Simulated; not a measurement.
# SrCl: from a guess to a relaxed structure, part 2 of 2

Aim: relax a trial structure of SrCl and see where it ends.

DFT PBE, scalar-relativistic, plane waves, PAW. The steps go on from the part before.

**4. Final relaxation**

The end of the coarse run is made exact in the group found at a tolerance of 0.06 Å and reduced to its primitive cell.

The input, input.yaml:

```yaml
crystal:
  lattice:
    - [0.0, 3.4327179095, 3.4327179095]
    - [3.4327179095, 0.0, 3.4327179095]
    - [3.4327179095, 3.4327179095, 0.0]
  atoms:
    - { symbol: Sr, position: [0.0, 0.0, 0.0] }
    - { symbol: Cl, position: [0.25, 0.25, 0.25] }
basis:
  ecutwfc: 420
kpoints:
  mp_grid: { grid: [14, 14, 14] }
hamiltonian:
  xc: pbe
scf:
  occupations: { method: gaussian, width: 0.1 }
output:
  forces: true
  stress: true
  eigenvalues: true
relax:
  adjacent_minimum: "off"
  f_tol: 0.01
  max_steps: 80
  cell: { stress_tol: 0.05 }
```

Run with:

```sh
dft run input.yaml --threads 1 --pin off --max-ram 2560MiB --backend cpu --events-out ev --progress --plain --runs-dir out
```

Log, shortened:

```text
Warning: RAYON_NUM_THREADS=1 ignored (pool sized by the plan → 1); use --threads N
[...]
Pseudopotentials: kind: paw
Pseudopotential: Sr, paw, valence charge 10, recommended cutoff 420 eV (normal), Sr.paw
Pseudopotential: Cl, paw, valence charge 7, recommended cutoff 420 eV (normal), Cl.paw
Functional definition: PBE
[...]
Crystal: 2 atoms, lattice volume = 80.899 Å³
Basis set: ecut = 420 eV, 1591 PW (Γ), exchange–correlation on 72×72×72 points (8 copies of the dense FFT grid, shifted against one another)
Bands: 13, of which v1, the nominal top of the filled ones, is band 9 counted from 1 (8 counted from 0)
Symmetry: 24 space group operations
Space group: F-43m (ITA 216), of the structure as read, at distance tolerance 4.3e-5 Å
k-points: 104 of 2744 (time reversal used)
[...]
  atom   1  Sr     0.00000000    -0.00000000    -0.00000000
  atom   2  Cl    -0.00000000     0.00000000    -0.00000000
[...]
--- Stress (GPa, compression-positive) ---
        0.016348      -0.000000      -0.000000
       -0.000000       0.016348       0.000000
       -0.000000       0.000000       0.016348
  P = ⅓ Tr σ = 0.0163 GPa (0.163 kbar)
--- Band table (eV; the first three rows and the last of 104) ---
  k-point 0: bands = ["-31.6768", "-13.6537", "-13.6537", "-13.6537", "-12.0838", "-0.4864", "-0.4864", "-0.4864", "3.9688", "7.7577", "7.7577", "8.9631", "8.9631"]
[...]
--- Relaxed structure (1 steps of the walk, 1 accepted, 1 SCFs on fresh bases) ---
  F+E_penalty+E_count = -4626.81141497 eV   max|allowed force component| = 1.191e-16 eV/Å   (the final SCF, on the basis selected at the relaxed cell)
  cell:  # Å, volume = 80.8992 Å³
    - [0.0, 3.4327179095, 3.4327179095]
    - [3.4327179095, 0.0, 3.4327179095]
    - [3.4327179095, 3.4327179095, 0.0]
  atoms:
    - { symbol: Sr, position: [0.0, 0.0, 0.0] }
    - { symbol: Cl, position: [0.24999999999999997, 0.24999999999999997, 0.24999999999999997] }
```

It took 13 s on 1 thread of Intel Xeon 6975P-C (Granite Rapids), shared host; peak memory 0.51 GiB.

Step by step:

| step | E - E(step 1) (eV/cell) | largest force component (eV/Å) | pressure (GPa) | volume (Å³) |
| --- | --- | --- | --- | --- |
| 1 | 0.0000 | 0.0000 | 0.02 | 80.90 |
| 2 | 0.0000 | 0.0000 | 0.02 | 80.90 |

Step 1 is the start. Step 2 repeats the geometry before it on a plane-wave basis chosen anew for that cell, so its energy need not be comparable with the rows above.

Lengths and angles in the start's conventional setting:

|  | before | after | change |
| --- | --- | --- | --- |
| a (Å) | 6.865 | 6.865 | 0.0 % |
| b (Å) | 6.865 | 6.865 | 0.0 % |
| c (Å) | 6.865 | 6.865 | 0.0 % |
| volume (Å³/atom) | 40.45 | 40.45 | 0.0 % |
| shortest distance (Å) | 2.973 | 2.973 | 0.0 % |
| space group (0.01 Å) | F-43m | F-43m | same |

The run keeps the 24 symmetry operations of the start, so it could not have lowered the symmetry.

**5. A run with other settings**

Edit input.yaml of step 4 so:

```diff
@@ -15,11 +15,6 @@
 scf:
-  occupations: { method: gaussian, width: 0.1 }
+  max_iter: 50
 output:
   forces: true
+  eigenvalues: true
   stress: true
-  eigenvalues: true
-relax:
-  adjacent_minimum: "off"
-  f_tol: 0.01
-  max_steps: 80
-  cell: { stress_tol: 0.05 }
```

Run with:

```sh
dft run input.yaml --threads 1 --pin off --max-ram 2560MiB --backend cpu --events-out ev --progress --plain --runs-dir out
```

Log:

```text
Error: YAML parse error: `scf.occupations.method` is required: fixed only where the cell keeps a band gap throughout the run, explicit beside scf.occupations.values (under evaluate: without them), else a smearing such as fermi_dirac (scf.occupations.width is optional; its entry in the input reference gives the default)
```

It took 0.02 s on 1 thread of Intel Xeon 6975P-C (Granite Rapids), shared host; peak memory 0.03 GiB.

**6. Reading the log**

The program refused the input before any cycle. The line that matters: «`scf.occupations.method` is required: fixed only where the cell keeps a band gap throughout the run, explicit beside scf.occupations.values (under evaluate: without them) ...»

The suspect setting: scf.occupations.method is missing; scf.occupations.width is missing. A required setting is missing, and the program won't guess it.

Remedy: set scf.occupations.method to gaussian and scf.occupations.width to 0.1.

**7. Summary of results**

The summary covers parts 1 to 2. Changes of volume or cell count from the first structure of part 1.

```
                                                              quantity                                                                      value
                                symmetry at the end (tolerance 0.05 Å)                                                space group F-43m (No. 216)
                                                     conventional cell  a = 6.865 Å, b = 6.865 Å, c = 6.865 Å, α = 90.00°, β = 90.00°, γ = 90.00°
                                                                volume                                                              40.45 Å³/atom
energy over the elements (uncorrected; H, N, O, F and Cl as molecules)                                                              -1.57 eV/atom
                                                       gap on the mesh                                                               none (metal)
```

What this shows: The space group F-43m (No. 216) is kept, and the volume per atom grows by 29.1 % from the first guess. It lies below the elements, which doesn't yet make it stable: competing phases were not computed in this session. No finished test with a distortion of lower symmetry is shown, so the end may be a saddle point. Spin polarisation is off in the runs that give these values; a magnetic solution could lie lower.
